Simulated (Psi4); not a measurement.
**HF/STO-3G run of CBr2F2 (dibromodifluoromethane)**

What is the energy change on altering one bond length of CBr2F2 (dibromodifluoromethane) at HF/STO-3G? 

The calculation is run with Psi4 1.11.

1 further run of the same task is left out (it didn't finish).

### 1 The system as given

CBr2F2 has 5 atoms, charge 0, and is taken as a singlet. As SMILES, `FC(F)(Br)Br`. Geometry: relaxed at PBE0-D4/def2-TZVP.

Bond lengths: F1–C2 1.324 Å, C2–F3 1.324 Å, C2–Br4 1.933 Å, C2–Br5 1.933 Å. Angles: F1–C2–F3 108.1°, F1–C2–Br4 109.2°, F1–C2–Br5 109.2°, F3–C2–Br4 109.2°, F3–C2–Br5 109.2°, Br4–C2–Br5 111.7°.

### 2 Energy and forces at HF/STO-3G

File cbr2f2.py:

```python
import psi4

psi4.set_memory('1600 MB')
psi4.set_num_threads(1)
psi4.core.set_output_file('psi4.out', False)

geom = psi4.geometry("""
0 1
F     -0.970400    -0.113400     0.986300
C      0.004800    -0.087600     0.090900
F      0.914800    -0.981400     0.446600
Br    -0.709300    -0.561200    -1.642100
Br     0.810000     1.669900     0.077000
symmetry c1
""")

psi4.set_options(dict(basis='STO-3G', puream=True, e_convergence=1e-09, d_convergence=1e-08, scf_type='pk'))

energy_value, wavefunction = psi4.gradient('hf', return_wfn=True)
psi4.oeprop(wavefunction, 'QUADRUPOLE', 'LOWDIN_CHARGES', 'DIPOLE', title='HF')
print('gradient / Eh bohr^-1')
print(energy_value.np.round(6))
print(f'energy = {wavefunction.energy():.10f} Eh')
```

Command:

```bash
$ python cbr2f2.py
```

psi4.out:

```text
[...]
  Running in c1 symmetry.
[...]
  Nuclear repulsion =  629.560197423438240
[...]
  Multiplicity = 1
[...]
  Nalpha       = 47
  Nbeta        = 47
[...]
    Number of basis functions: 51
[...]
   @RHF iter   1: -5322.41529856935085   -3.37670e+00   1.40362e-02 ADIIS/DIIS
[...]
   @RHF iter  10: -5322.81359138597509    1.81899e-12   2.62420e-09 DIIS
[...]
    Orbital Energies [Eh]
    ---------------------
    Doubly Occupied:
       1A   -484.507108     2A   -484.507096     3A    -63.233333
       4A    -63.233260     5A    -57.783489     6A    -57.783478
       7A    -57.781020     8A    -57.781019     9A    -57.781009
      10A    -57.781007    11A    -26.029762    12A    -26.029600
      13A    -11.289984    14A     -9.179153    15A     -9.179063
      16A     -6.931226    17A     -6.931088    18A     -6.917658
      19A     -6.917484    20A     -6.917468    21A     -6.917336
      22A     -2.288387    23A     -2.287952    24A     -2.283261
      25A     -2.283168    26A     -2.283112    27A     -2.283029
      28A     -2.269570    29A     -2.269570    30A     -2.269560
      31A     -2.269559    32A     -1.633805    33A     -1.556676
      34A     -1.007439    35A     -0.905735    36A     -0.779585
[...]
  @RHF Final Energy: -5322.81359138597509
   => Energetics <=
    Nuclear Repulsion Energy =            629.5601974234382396
    One-Electron Energy =               -8705.9727022122788185
    Two-Electron Energy =                2753.5989134028659464
    Total Energy =                      -5322.8135913859750872
[...]
  -Total Gradient:
     Atom            X                  Y                   Z
    ------   -----------------  -----------------  -----------------
       1        0.040812548035     0.001290110035    -0.037737032341
       2       -0.002010344196    -0.028055544504     0.038218243140
       3       -0.038030694565     0.037574309077    -0.015157576094
       4        0.006227771485     0.004306613177     0.014812459530
       5       -0.006999280627    -0.015115488292    -0.000136094043
[...]
 Multipole Moments:
 ------------------------------------------------------------------------------------
     Multipole            Electronic (a.u.)      Nuclear  (a.u.)        Total (a.u.)
 ------------------------------------------------------------------------------------
 L = 1.  Multiply by 2.5417464519 to convert [e a0] to [Debye]
 Dipole X            :          0.1629548           -0.1695889           -0.0066340
 Dipole Y            :          2.2973292           -2.3906191           -0.0932899
 Dipole Z            :         -3.1255836            3.2526270            0.1270434
 Magnitude           :                                                    0.1577563
 L = 2.  Multiply by 1.3450342976 to convert [e a0^2] to [Debye ang]
 Quadrupole XX       :       -236.9716667          201.6941587          -35.2775080
 Quadrupole XY       :       -190.3080880          190.1932988           -0.1147892
[...]
```

Standard output:

```text
gradient / Eh bohr^-1
[[ 0.040813  0.00129  -0.037737]
 [-0.00201  -0.028056  0.038218]
 [-0.038031  0.037574 -0.015158]
 [ 0.006228  0.004307  0.014812]
 [-0.006999 -0.015115 -0.000136]]
energy = -5322.8135913860 Eh
```

It took 4.2 s on 1 thread of Intel Xeon Platinum 8259CL at 2.50GHz (Skylake/Cascade Lake), shared host; peak memory 0.21 GiB.

### 3 The distorted shape, same level

File run.py:

```python
import numpy as np
from ase.calculators.psi4 import Psi4
from ase import Atoms

mol = Atoms(['F', 'C', 'F', 'Br', 'Br'], positions=[
    [-1.211965, -0.640661, 0.990470],
    [-0.236765, -0.614861, 0.095070],
    [0.673235, -1.508661, 0.450770],
    [-0.950865, -1.088461, -1.637930],
    [0.810000, 1.669900, 0.077000],
])
calc = Psi4(atoms=mol, method='scf', basis='STO-3G', memory='1600MB', num_threads=1, charge=0, multiplicity=1, label='psi4-calc', reference='rhf')
calc.psi4.set_options({'puream': True, 'e_convergence': 1e-09, 'd_convergence': 1e-08, 'scf_type': 'pk'})
mol.calc = calc

forces = mol.get_forces()
print(f'energy: {mol.get_potential_energy():.6f} eV')
print('forces / eV A^-1')
print(np.round(forces, 5))
```

Command:

```bash
$ python run.py
```

psi4-calc.dat:

```text
[...]
  Running in c1 symmetry.
[...]
  Nuclear repulsion =  568.817042035842178
[...]
  Multiplicity = 1
[...]
  Nalpha       = 47
  Nbeta        = 47
[...]
    Number of basis functions: 51
[...]
   @RHF iter   1: -5322.24649059190233   -3.49798e+00   1.39121e-02 ADIIS/DIIS
[...]
   @RHF iter  11: -5322.73892020052153   -2.27374e-11   9.83008e-09 DIIS
[...]
    Orbital Energies [Eh]
    ---------------------
    Doubly Occupied:
       1A   -484.532971     2A   -484.431279     3A    -63.258463
       4A    -63.159640     5A    -57.808718     6A    -57.806250
       7A    -57.806185     8A    -57.709776     9A    -57.707388
      10A    -57.707388    11A    -26.067052    12A    -26.066895
      13A    -11.292849    14A     -9.202759    15A     -9.110419
      16A     -6.954800    17A     -6.941162    18A     -6.940842
      19A     -6.861339    20A     -6.849672    21A     -6.849665
      22A     -2.312066    23A     -2.307185    24A     -2.306846
      25A     -2.293294    26A     -2.293292    27A     -2.217813
      28A     -2.213745    29A     -2.213742    30A     -2.201452
      31A     -2.201452    32A     -1.652809    33A     -1.577599
      34A     -0.981117    35A     -0.832377    36A     -0.794879
[...]
  @RHF Final Energy: -5322.73892020052153
   => Energetics <=
    Nuclear Repulsion Energy =            568.8170420358421779
    One-Electron Energy =               -8585.6697798982058885
    Two-Electron Energy =                2694.1138176618419493
    Total Energy =                      -5322.7389202005215338
[...]
 Multipole Moments:
 ------------------------------------------------------------------------------------
     Multipole            Electronic (a.u.)      Nuclear  (a.u.)        Total (a.u.)
 ------------------------------------------------------------------------------------
 L = 1.  Multiply by 2.5417464519 to convert [e a0] to [Debye]
 Dipole X            :          0.2149774           -0.4862084           -0.2712310
 Dipole Y            :          2.4506820           -3.0817007           -0.6310186
 Dipole Z            :         -3.1905050            3.2580926            0.0675876
 Magnitude           :                                                    0.6901586
[...]
  -Total Gradient:
     Atom            X                  Y                   Z
    ------   -----------------  -----------------  -----------------
       1        0.017436983035    -0.016122100304    -0.026075606688
       2       -0.025024963143    -0.074155672257     0.031965450941
       3       -0.032507140382     0.006859538291    -0.011770416758
       4       -0.002013871314    -0.009361322471     0.008004034979
       5        0.042108991681     0.092779556341    -0.002123462118
[...]
```

On the terminal:

```text
energy: -144839.103465 eV
forces / eV A^-1
[[-0.89665  0.82903  1.34086]
 [ 1.28684  3.81324 -1.64373]
 [ 1.67158 -0.35273  0.60526]
 [ 0.10356  0.48138 -0.41158]
 [-2.16533 -4.77092  0.10919]]
```

It took 3.9 s on 1 thread of Intel Xeon Platinum 8259CL at 2.50GHz (Skylake/Cascade Lake), shared host; peak memory 0.25 GiB.

### 4 Outcome

Level: HF/STO-3G.

| quantity | value |
| --- | --- |
| first shape: total energy | -5322.81359 Eh |
| first shape: dipole moment | 0.40 D |
| first shape: HOMO energy | -8.96 eV |
| first shape: LUMO energy | 7.13 eV |
| first shape: HOMO–LUMO gap | 16.09 eV |
| first shape: largest force on an atom | 2.859 eV/Å |
| distorted shape: total energy | -5322.73892 Eh |
| distorted shape: dipole moment | 1.75 D |
| distorted shape: HOMO energy | -8.20 eV |
| distorted shape: LUMO energy | 2.68 eV |
| distorted shape: HOMO–LUMO gap | 10.87 eV |
| distorted shape: largest force on an atom | 5.240 eV/Å |
| energy change with the C2–Br5 bond stretched from 1.933 to 2.513 Å | 2.032 eV |

With the C2–Br5 bond stretched from 1.933 to 2.513 Å the energy rises by 2.03 eV (47 kcal/mol). The first shape isn't relaxed at this level, so the change isn't measured from a minimum. The minimal basis adds a large error of its own. The largest force (first shape) is 2.86 eV/Å: the shape isn't a stationary point for this species at this level.
